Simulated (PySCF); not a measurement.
# WBr6 (-2): ligand-field states

Wanted: ligand-field states for WBr6 (-2).

Computed with PySCF 2.14.0 and routines of our own; the level stands in each step. Atoms count from 0.

### 1 The starting structure

7 atoms, charge -2, states of the metal's open shell are computed; geometry from: model geometry, bond lengths from ionic radii.

### 2 Ligand-field states: state-averaged CASSCF in water

Job settings and geometry (Å):

```
{"job": {"kind": "lf", "basis": {"metal": "x2c-TZVPall", "ligand": "x2c-SVPall"}, "nevpt": true, "solvent": "water"}, "charge": -2, "metal": "W", "open_shell": "d2"}
W      0.000000     0.000000     0.000000
Br     0.000000     0.000000     2.520000
Br     0.000000     0.000000    -2.520000
Br     2.520000     0.000000     0.000000
Br    -2.520000     0.000000     0.000000
Br     0.000000     2.520000     0.000000
Br    -0.000000    -2.520000     0.000000
```

With the program's defaults for keys left out, this is: state-averaged CASSCF of the metal d shell, SC-NEVPT2 on the averaged canonical orbitals, state-interaction spin-orbit coupling.

Launch:

```bash
> OMP_NUM_THREADS=1 python lf_run.py task.json out
```

One launch serves the whole session: the jobs run in the order shown.

The log of the run:

```text
basis functions 273, electrons 286, active (2e, 5o)
stage 1: DIIS on the effective Fock matrix, level shift 0.30
cycle   1  E = -31762.0400509669  dE = -3.176e+04  max|g| = 1.423e+00
cycle   2  E = -31761.5018615012  dE =  5.382e-01  max|g| = 1.467e+00
cycle   3  E = -31763.5431678175  dE = -2.041e+00  max|g| = 8.757e-01
cycle   4  E = -31764.6609453587  dE = -1.118e+00  max|g| = 6.599e-02
cycle   5  E = -31764.6728735259  dE = -1.193e-02  max|g| = 7.239e-02
cycle   6  E = -31764.6792908002  dE = -6.417e-03  max|g| = 4.165e-02
cycle   7  E = -31764.6804668635  dE = -1.176e-03  max|g| = 3.818e-02
cycle   8  E = -31764.6816898878  dE = -1.223e-03  max|g| = 7.450e-03
cycle   9  E = -31764.6817964125  dE = -1.065e-04  max|g| = 4.888e-03
cycle  10  E = -31764.6818120080  dE = -1.560e-05  max|g| = 3.919e-03
cycle  11  E = -31764.6818267229  dE = -1.471e-05  max|g| = 2.729e-03
cycle  12  E = -31764.6818337152  dE = -6.992e-06  max|g| = 1.333e-03
cycle  13  E = -31764.6818349046  dE = -1.189e-06  max|g| = 1.291e-03
cycle  14  E = -31764.6818360425  dE = -1.138e-06  max|g| = 8.074e-04
cycle  15  E = -31764.6818364071  dE = -3.647e-07  max|g| = 6.203e-04
cycle  16  E = -31764.6818366358  dE = -2.287e-07  max|g| = 3.904e-04
cycle  17  E = -31764.6818367431  dE = -1.073e-07  max|g| = 2.966e-04
cycle  18  E = -31764.6818367961  dE = -5.299e-08  max|g| = 2.273e-04
cycle  19  E = -31764.6818368228  dE = -2.673e-08  max|g| = 1.546e-04
cycle  20  E = -31764.6818368368  dE = -1.397e-08  max|g| = 1.127e-04
cycle  21  E = -31764.6818368444  dE = -7.567e-09  max|g| = 6.940e-05
cycle  22  E = -31764.6818368485  dE = -4.093e-09  max|g| = 6.506e-05
cycle  23  E = -31764.6818368507  dE = -2.212e-09  max|g| = 5.151e-05
cycle  24  E = -31764.6818368519  dE = -1.259e-09  max|g| = 3.765e-05
cycle  25  E = -31764.6818368526  dE = -7.058e-10  max|g| = 2.962e-05
cycle  26  E = -31764.6818368530  dE = -4.075e-10  max|g| = 2.211e-05
cycle  27  E = -31764.6818368533  dE = -2.292e-10  max|g| = 1.645e-05
cycle  28  E = -31764.6818368534  dE = -1.019e-10  max|g| = 1.224e-05
cycle  29  E = -31764.6818368534  dE = -7.276e-11  max|g| = 9.102e-06
converged average energy = -31764.6818368534

 mult deg   label        CASSCF/cm-1   NEVPT2/cm-1
   3   3   3T1g                0.0           0.0
   1   3   1T2g             8477.6        7134.8
   1   2   1Eg              8680.3        7420.5
   1   1   1A1g            20050.3       16665.6
   3   3   3T2g            24631.8       26910.9
   3   3   3T1g            31467.4       31620.7
   1   3   1T2g            32707.3       33176.4
   1   3   1T1g            35112.0       35275.6
   3   1   3A2g            50793.4       54187.8
   1   2   1Eg             59098.9       60350.3
   1   1   1A1g            68412.8       66621.8

spin-orbit levels / cm-1
      0.00  x2  3T1g 0.94 1Eg 0.05
    183.58  x3  3T1g 0.94 1T2g 0.04
   3570.70  x3  3T1g 0.99
   4342.03  x1  3T1g 0.94 1A1g 0.05
   9444.25  x3  1T2g 0.94 3T1g 0.05
   9938.66  x2  1Eg 0.94 3T1g 0.05
  19315.56  x1  1A1g 0.91 3T1g 0.06 3T1g 0.03
  28028.12  x1  3T2g 1.00
  28596.12  x3  3T2g 0.94
  29537.95  x3  3T2g 0.92 3T1g 0.05
  29597.04  x2  3T2g 0.89 3T1g 0.08
  32479.50  x1  3T1g 0.95 1A1g 0.04
  33174.79  x3  3T1g 0.92 1T1g 0.05
  33508.73  x3  3T1g 0.55 1T2g 0.44
  35443.02  x2  3T1g 0.90 3T2g 0.09
  37138.86  x3  1T2g 0.55 3T1g 0.42
  38209.44  x3  1T1g 0.92 3T2g 0.04 3T1g 0.03
  57079.05  x3  3A2g 0.98
  63126.54  x2  1Eg 0.99
  69456.67  x1  1A1g 0.99
```

Run time: 3.7 min. Hardware: 1 thread of Intel Xeon Platinum 8375C at 2.90GHz, shared host; peak memory 1.1 GiB.

Warnings kept with the result: strongly covalent, metal-shell active space is small for this complex.

In short:

```tsv
quantity	value
spin-orbit constant ζ	2221 cm⁻¹
```

Powder susceptibility:

```tsv
T (K)	χT (cm³ K/mol)	μ(eff)
2	0.002	0.12
5	0.004	0.18
10	0.008	0.26
20	0.017	0.36
30	0.025	0.45
50	0.042	0.58
75	0.062	0.70
100	0.080	0.80
150	0.108	0.93
200	0.128	1.01
250	0.145	1.07
300	0.159	1.13
```

### 3 Ligand-field states: state-averaged CASSCF (bond length × 0.92) in water

Job settings and geometry (Å):

```
{"job": {"kind": "lf", "basis": {"metal": "x2c-TZVPall", "ligand": "x2c-SVPall"}, "nevpt": true, "solvent": "water", "reuse": true}, "charge": -2, "metal": "W", "open_shell": "d2"}
W      0.000000     0.000000     0.000000
Br     0.000000     0.000000     2.318400
Br     0.000000     0.000000    -2.318400
Br     2.318400     0.000000     0.000000
Br    -2.318400     0.000000     0.000000
Br     0.000000     2.318400     0.000000
Br    -0.000000    -2.318400     0.000000
```

With the program's defaults for keys left out, this is: state-averaged CASSCF of the metal d shell, SC-NEVPT2 on the averaged canonical orbitals, state-interaction spin-orbit coupling.

The log of the run:

```text
basis functions 273, electrons 286, active (2e, 5o)
start from the orbitals of the previous structure
stage 1: DIIS on the effective Fock matrix, level shift 0.30
cycle   1  E = -31750.9104200194  dE = -3.175e+04  max|g| = 1.565e+02
cycle   2  E = -31761.6517203171  dE = -1.074e+01  max|g| = 1.049e+00
cycle   3  E = -31763.2323558791  dE = -1.581e+00  max|g| = 8.604e-01
cycle   4  E = -31764.3813304144  dE = -1.149e+00  max|g| = 3.586e-01
cycle   5  E = -31764.4994460071  dE = -1.181e-01  max|g| = 3.768e-02
cycle   6  E = -31764.5024687602  dE = -3.023e-03  max|g| = 2.436e-02
cycle   7  E = -31764.5033008111  dE = -8.321e-04  max|g| = 1.470e-02
cycle   8  E = -31764.5035650662  dE = -2.643e-04  max|g| = 8.374e-03
cycle   9  E = -31764.5036520574  dE = -8.699e-05  max|g| = 4.461e-03
cycle  10  E = -31764.5036791431  dE = -2.709e-05  max|g| = 2.315e-03
cycle  11  E = -31764.5036869948  dE = -7.852e-06  max|g| = 1.153e-03
cycle  12  E = -31764.5036892576  dE = -2.263e-06  max|g| = 6.446e-04
cycle  13  E = -31764.5036898646  dE = -6.070e-07  max|g| = 2.805e-04
cycle  14  E = -31764.5036900185  dE = -1.539e-07  max|g| = 1.840e-04
cycle  15  E = -31764.5036900613  dE = -4.282e-08  max|g| = 1.056e-04
cycle  16  E = -31764.5036900745  dE = -1.313e-08  max|g| = 6.306e-05
cycle  17  E = -31764.5036900782  dE = -3.736e-09  max|g| = 3.204e-05
cycle  18  E = -31764.5036900793  dE = -1.051e-09  max|g| = 1.497e-05
cycle  19  E = -31764.5036900796  dE = -3.238e-10  max|g| = 9.582e-06
converged average energy = -31764.5036900796

 mult deg   label        CASSCF/cm-1   NEVPT2/cm-1
   3   3   3T1g                0.0           0.0
   1   3   1T2g             7353.9        6130.3
   1   2   1Eg              7728.9        6457.8
   1   1   1A1g            18053.2       14402.5
   3   3   3T2g            34655.5       36067.7
   3   3   3T1g            40741.1       40076.3
   1   3   1T2g            41465.9       41226.4
   1   3   1T1g            43945.8       43156.8
   3   1   3A2g            70599.3       72184.3
   1   2   1Eg             78102.9       77511.1
   1   1   1A1g            86116.3       82744.4

spin-orbit levels / cm-1
      0.00  x2  3T1g 0.94 1Eg 0.05
     94.49  x3  3T1g 0.95 1T2g 0.05
   3136.61  x3  3T1g 1.00
   3661.48  x1  3T1g 0.93 1A1g 0.06
   8256.27  x3  1T2g 0.94 3T1g 0.05
   8679.88  x2  1Eg 0.94 3T1g 0.05
  16966.82  x1  1A1g 0.93 3T1g 0.06
  36897.81  x1  3T2g 1.00
  37333.30  x3  3T2g 0.96
  38199.87  x2  3T2g 0.88 3T1g 0.10
  38220.89  x3  3T2g 0.91 3T1g 0.06 1T1g 0.03
  40700.88  x1  3T1g 0.98
  41359.95  x3  3T1g 0.90 1T1g 0.07 3T2g 0.04
  41483.04  x3  3T1g 0.54 1T2g 0.46
  43425.61  x2  3T1g 0.89 3T2g 0.11
  44819.66  x3  1T2g 0.53 3T1g 0.44
  45733.97  x3  1T1g 0.90 3T2g 0.05 3T1g 0.05
  74509.20  x3  3A2g 0.99
  79788.34  x2  1Eg 0.99
  85044.68  x1  1A1g 0.99
```

Run time: 3.7 min. Hardware: 1 thread of Intel Xeon Platinum 8375C at 2.90GHz, shared host; peak memory 0.65 GiB.

Warnings kept with the result: an active orbital is not mainly the metal shell.

An active orbital is only 60 % metal, under the run's own bar for a metal shell, so levels, ζ, ground spin and magnetism of this run may not be those of the metal's shell and are not read here.

### 4 Ligand-field states: state-averaged CASSCF (bond length × 0.95) in water

Job settings and geometry (Å):

```
{"job": {"kind": "lf", "basis": {"metal": "x2c-TZVPall", "ligand": "x2c-SVPall"}, "nevpt": true, "solvent": "water", "reuse": true}, "charge": -2, "metal": "W", "open_shell": "d2"}
W      0.000000     0.000000     0.000000
Br     0.000000     0.000000     2.394000
Br     0.000000     0.000000    -2.394000
Br     2.394000     0.000000     0.000000
Br    -2.394000     0.000000     0.000000
Br     0.000000     2.394000     0.000000
Br    -0.000000    -2.394000     0.000000
```

With the program's defaults for keys left out, this is: state-averaged CASSCF of the metal d shell, SC-NEVPT2 on the averaged canonical orbitals, state-interaction spin-orbit coupling.

The log of the run:

```text
basis functions 273, electrons 286, active (2e, 5o)
start from the orbitals of the previous structure
stage 1: DIIS on the effective Fock matrix, level shift 0.30
cycle   1  E = -31761.4034528845  dE = -3.176e+04  max|g| = 7.911e+01
cycle   2  E = -31764.5181778246  dE = -3.115e+00  max|g| = 3.154e-01
cycle   3  E = -31764.5893978578  dE = -7.122e-02  max|g| = 7.352e-02
cycle   4  E = -31764.5956512415  dE = -6.253e-03  max|g| = 2.283e-02
cycle   5  E = -31764.5965085647  dE = -8.573e-04  max|g| = 1.899e-02
cycle   6  E = -31764.5968206396  dE = -3.121e-04  max|g| = 8.454e-03
cycle   7  E = -31764.5969069964  dE = -8.636e-05  max|g| = 4.771e-03
cycle   8  E = -31764.5969358203  dE = -2.882e-05  max|g| = 2.560e-03
cycle   9  E = -31764.5969449157  dE = -9.095e-06  max|g| = 1.335e-03
cycle  10  E = -31764.5969472931  dE = -2.377e-06  max|g| = 6.713e-04
cycle  11  E = -31764.5969479134  dE = -6.203e-07  max|g| = 3.287e-04
cycle  12  E = -31764.5969480703  dE = -1.569e-07  max|g| = 1.589e-04
cycle  13  E = -31764.5969481110  dE = -4.067e-08  max|g| = 7.790e-05
cycle  14  E = -31764.5969481219  dE = -1.094e-08  max|g| = 3.911e-05
cycle  15  E = -31764.5969481248  dE = -2.918e-09  max|g| = 2.544e-05
cycle  16  E = -31764.5969481256  dE = -8.113e-10  max|g| = 1.256e-05
cycle  17  E = -31764.5969481258  dE = -2.037e-10  max|g| = 7.418e-06
converged average energy = -31764.5969481258

 mult deg   label        CASSCF/cm-1   NEVPT2/cm-1
   3   3   3T1g                0.0           0.0
   1   3   1T2g             7825.9        6550.5
   1   2   1Eg              8111.6        6853.0
   1   1   1A1g            18928.8       15354.4
   3   3   3T2g            30549.0       32385.7
   3   3   3T1g            36953.2       36700.5
   1   3   1T2g            37907.8       38018.1
   1   3   1T1g            40360.8       40032.0
   3   1   3A2g            62463.0       64969.3
   1   2   1Eg             70336.0       70684.4
   1   1   1A1g            78883.1       76378.1

spin-orbit levels / cm-1
      0.00  x2  3T1g 0.94 1Eg 0.05
    125.20  x3  3T1g 0.95 1T2g 0.05
   3303.45  x3  3T1g 1.00
   3921.58  x1  3T1g 0.94 1A1g 0.06
   8753.97  x3  1T2g 0.94 3T1g 0.05
   9188.23  x2  1Eg 0.94 3T1g 0.05
  17967.50  x1  1A1g 0.93 3T1g 0.06
  33317.68  x1  3T2g 1.00
  33799.24  x3  3T2g 0.95
  34717.21  x3  3T2g 0.92 3T1g 0.05 1T1g 0.03
  34723.41  x2  3T2g 0.89 3T1g 0.09
  37396.55  x1  3T1g 0.97
  38084.15  x3  3T1g 0.91 1T1g 0.06 3T2g 0.03
  38287.15  x3  3T1g 0.55 1T2g 0.45
  40223.75  x2  3T1g 0.89 3T2g 0.10
  41749.48  x3  1T2g 0.54 3T1g 0.43
  42738.30  x3  1T1g 0.91 3T2g 0.05 3T1g 0.04
  67498.04  x3  3A2g 0.99
  73145.20  x2  1Eg 0.99
  78872.32  x1  1A1g 0.99
```

Run time: 2.8 min. Hardware: 1 thread of Intel Xeon Platinum 8375C at 2.90GHz, shared host; peak memory 0.67 GiB.

Warnings kept with the result: an active orbital is not mainly the metal shell.

An active orbital is only 63 % metal, under the run's own bar for a metal shell, so levels, ζ, ground spin and magnetism of this run may not be those of the metal's shell and are not read here.

### 5 Ligand-field states: state-averaged CASSCF (bond length × 0.98) in water

Job settings and geometry (Å):

```
{"job": {"kind": "lf", "basis": {"metal": "x2c-TZVPall", "ligand": "x2c-SVPall"}, "nevpt": true, "solvent": "water", "reuse": true}, "charge": -2, "metal": "W", "open_shell": "d2"}
W      0.000000     0.000000     0.000000
Br     0.000000     0.000000     2.469600
Br     0.000000     0.000000    -2.469600
Br     2.469600     0.000000     0.000000
Br    -2.469600     0.000000     0.000000
Br     0.000000     2.469600     0.000000
Br    -0.000000    -2.469600     0.000000
```

With the program's defaults for keys left out, this is: state-averaged CASSCF of the metal d shell, SC-NEVPT2 on the averaged canonical orbitals, state-interaction spin-orbit coupling.

The log of the run:

```text
basis functions 273, electrons 286, active (2e, 5o)
start from the orbitals of the previous structure
stage 1: DIIS on the effective Fock matrix, level shift 0.30
cycle   1  E = -31762.4275001398  dE = -3.176e+04  max|g| = 6.506e+01
cycle   2  E = -31764.5990725724  dE = -2.172e+00  max|g| = 2.752e-01
cycle   3  E = -31764.6508490646  dE = -5.178e-02  max|g| = 6.511e-02
cycle   4  E = -31764.6554809634  dE = -4.632e-03  max|g| = 3.029e-02
cycle   5  E = -31764.6563101931  dE = -8.292e-04  max|g| = 1.460e-02
cycle   6  E = -31764.6566259178  dE = -3.157e-04  max|g| = 9.015e-03
cycle   7  E = -31764.6567518367  dE = -1.259e-04  max|g| = 5.317e-03
cycle   8  E = -31764.6567844753  dE = -3.264e-05  max|g| = 2.827e-03
cycle   9  E = -31764.6567945046  dE = -1.003e-05  max|g| = 1.462e-03
cycle  10  E = -31764.6567970260  dE = -2.521e-06  max|g| = 7.428e-04
cycle  11  E = -31764.6567977975  dE = -7.715e-07  max|g| = 3.676e-04
cycle  12  E = -31764.6567980038  dE = -2.064e-07  max|g| = 1.775e-04
cycle  13  E = -31764.6567980609  dE = -5.706e-08  max|g| = 9.066e-05
cycle  14  E = -31764.6567980774  dE = -1.657e-08  max|g| = 4.956e-05
cycle  15  E = -31764.6567980824  dE = -4.922e-09  max|g| = 3.389e-05
cycle  16  E = -31764.6567980840  dE = -1.644e-09  max|g| = 1.583e-05
cycle  17  E = -31764.6567980845  dE = -4.511e-10  max|g| = 1.264e-05
cycle  18  E = -31764.6567980846  dE = -1.601e-10  max|g| = 7.041e-06
converged average energy = -31764.6567980846

 mult deg   label        CASSCF/cm-1   NEVPT2/cm-1
   3   3   3T1g                0.0           0.0
   1   3   1T2g             8235.5        6918.1
   1   2   1Eg              8463.1        7207.3
   1   1   1A1g            19649.9       16183.4
   3   3   3T2g            26851.3       28984.8
   3   3   3T1g            33527.1       33550.1
   1   3   1T2g            34665.6       35017.0
   1   3   1T1g            37090.5       37087.9
   3   1   3A2g            55164.1       58271.6
   1   2   1Eg             63319.5       64279.8
   1   1   1A1g            72340.4       70343.9

spin-orbit levels / cm-1
      0.00  x2  3T1g 0.94 1Eg 0.05
    159.15  x3  3T1g 0.94 1T2g 0.04
   3465.26  x3  3T1g 0.99
   4175.63  x1  3T1g 0.94 1A1g 0.05
   9189.06  x3  1T2g 0.94 3T1g 0.05
   9653.02  x2  1Eg 0.94 3T1g 0.05
  18827.05  x1  1A1g 0.92 3T1g 0.06
  30025.78  x1  3T2g 1.00
  30557.13  x3  3T2g 0.95
  31493.41  x3  3T2g 0.92 3T1g 0.05 1T1g 0.03
  31530.25  x2  3T2g 0.89 3T1g 0.09
  34335.39  x1  3T1g 0.96
  35035.40  x3  3T1g 0.92 1T1g 0.05 3T2g 0.03
  35317.23  x3  3T1g 0.55 1T2g 0.44
  37251.65  x2  3T1g 0.90 3T2g 0.09
  38887.03  x3  1T2g 0.54 3T1g 0.42
  39929.21  x3  1T1g 0.92 3T2g 0.05 3T1g 0.04
  61014.40  x3  3A2g 0.98
  66928.57  x2  1Eg 0.99
  73039.88  x1  1A1g 0.99
```

Run time: 3.3 min. Hardware: 1 thread of Intel Xeon Platinum 8375C at 2.90GHz, shared host; peak memory 0.67 GiB.

Warnings kept with the result: strongly covalent, metal-shell active space is small for this complex.

From this job:

```tsv
quantity	value
spin-orbit constant ζ	2185 cm⁻¹
```

Powder susceptibility:

```tsv
T (K)	χT (cm³ K/mol)	μ(eff)
2	0.002	0.13
20	0.020	0.40
100	0.094	0.87
300	0.172	1.17
```

### 6 Ligand-field states: state-averaged CASSCF (bond length × 1.02) in water

Job settings and geometry (Å):

```
{"job": {"kind": "lf", "basis": {"metal": "x2c-TZVPall", "ligand": "x2c-SVPall"}, "nevpt": true, "solvent": "water", "reuse": true}, "charge": -2, "metal": "W", "open_shell": "d2"}
W      0.000000     0.000000     0.000000
Br     0.000000     0.000000     2.570400
Br     0.000000     0.000000    -2.570400
Br     2.570400     0.000000     0.000000
Br    -2.570400     0.000000     0.000000
Br     0.000000     2.570400     0.000000
Br    -0.000000    -2.570400     0.000000
```

With the program's defaults for keys left out, this is: state-averaged CASSCF of the metal d shell, SC-NEVPT2 on the averaged canonical orbitals, state-interaction spin-orbit coupling.

The log of the run:

```text
basis functions 273, electrons 286, active (2e, 5o)
start from the orbitals of the previous structure
stage 1: DIIS on the effective Fock matrix, level shift 0.30
cycle   1  E = -31762.2346442140  dE = -3.176e+04  max|g| = 6.477e+01
cycle   2  E = -31764.6260641237  dE = -2.391e+00  max|g| = 3.066e-01
cycle   3  E = -31764.6890277901  dE = -6.296e-02  max|g| = 8.328e-02
cycle   4  E = -31764.6951197582  dE = -6.092e-03  max|g| = 3.636e-02
cycle   5  E = -31764.6965868662  dE = -1.467e-03  max|g| = 1.937e-02
cycle   6  E = -31764.6969898912  dE = -4.030e-04  max|g| = 1.202e-02
cycle   7  E = -31764.6971908768  dE = -2.010e-04  max|g| = 7.269e-03
cycle   8  E = -31764.6972458124  dE = -5.494e-05  max|g| = 3.843e-03
cycle   9  E = -31764.6972622369  dE = -1.642e-05  max|g| = 1.956e-03
cycle  10  E = -31764.6972663699  dE = -4.133e-06  max|g| = 9.784e-04
cycle  11  E = -31764.6972676433  dE = -1.273e-06  max|g| = 4.775e-04
cycle  12  E = -31764.6972680029  dE = -3.597e-07  max|g| = 2.274e-04
cycle  13  E = -31764.6972681106  dE = -1.077e-07  max|g| = 1.209e-04
cycle  14  E = -31764.6972681423  dE = -3.161e-08  max|g| = 7.117e-05
cycle  15  E = -31764.6972681529  dE = -1.067e-08  max|g| = 5.300e-05
cycle  16  E = -31764.6972681567  dE = -3.816e-09  max|g| = 3.198e-05
cycle  17  E = -31764.6972681580  dE = -1.259e-09  max|g| = 2.393e-05
cycle  18  E = -31764.6972681586  dE = -5.857e-10  max|g| = 1.529e-05
cycle  19  E = -31764.6972681588  dE = -2.183e-10  max|g| = 9.709e-06
converged average energy = -31764.6972681588

 mult deg   label        CASSCF/cm-1   NEVPT2/cm-1
   3   3   3T1g                0.0           0.0
   1   3   1T2g             8696.5        7329.7
   1   2   1Eg              8883.4        7615.1
   1   1   1A1g            20389.6       17102.0
   3   3   3T2g            22610.9       25026.6
   3   3   3T1g            29591.1       29867.6
   1   3   1T2g            30917.6       31498.6
   1   3   1T1g            33300.5       33620.2
   3   1   3A2g            46820.8       50456.8
   1   2   1Eg             55250.3       56735.5
   1   1   1A1g            64843.6       63184.2

spin-orbit levels / cm-1
      0.00  x2  3T1g 0.93 1Eg 0.05
    209.22  x3  3T1g 0.94 1T2g 0.04
   3673.62  x3  3T1g 0.99
   4505.91  x1  3T1g 0.94 1A1g 0.05
   9671.57  x3  1T2g 0.93 3T1g 0.05
  10204.28  x2  1Eg 0.94 3T1g 0.05
  19741.99  x1  1A1g 0.90 3T1g 0.06 3T1g 0.04
  26221.86  x1  3T2g 1.00
  26829.54  x3  3T2g 0.94
  27771.73  x3  3T2g 0.92 3T1g 0.04
  27853.96  x2  3T2g 0.89 3T1g 0.08
  30814.09  x1  3T1g 0.93 1A1g 0.05
  31490.40  x3  3T1g 0.92 1T1g 0.05
  31874.06  x3  3T1g 0.55 1T2g 0.43
  33810.68  x2  3T1g 0.90 3T2g 0.08
  35553.91  x3  1T2g 0.54 3T1g 0.42
  36647.34  x3  1T1g 0.92 3T2g 0.04 3T1g 0.03
  53500.20  x3  3A2g 0.98
  59639.86  x2  1Eg 0.99
  66160.42  x1  1A1g 0.99
```

Run time: 2.4 min. Hardware: 1 thread of Intel Xeon Platinum 8375C at 2.90GHz, shared host; peak memory 0.67 GiB.

Warnings kept with the result: strongly covalent, metal-shell active space is small for this complex.

From this job:

```tsv
quantity	value
spin-orbit constant ζ	2253 cm⁻¹
```

Powder susceptibility:

```tsv
T (K)	χT (cm³ K/mol)	μ(eff)
2	0.001	0.10
20	0.013	0.33
100	0.067	0.73
300	0.147	1.08
```

(Continued in part 2 of 2.)
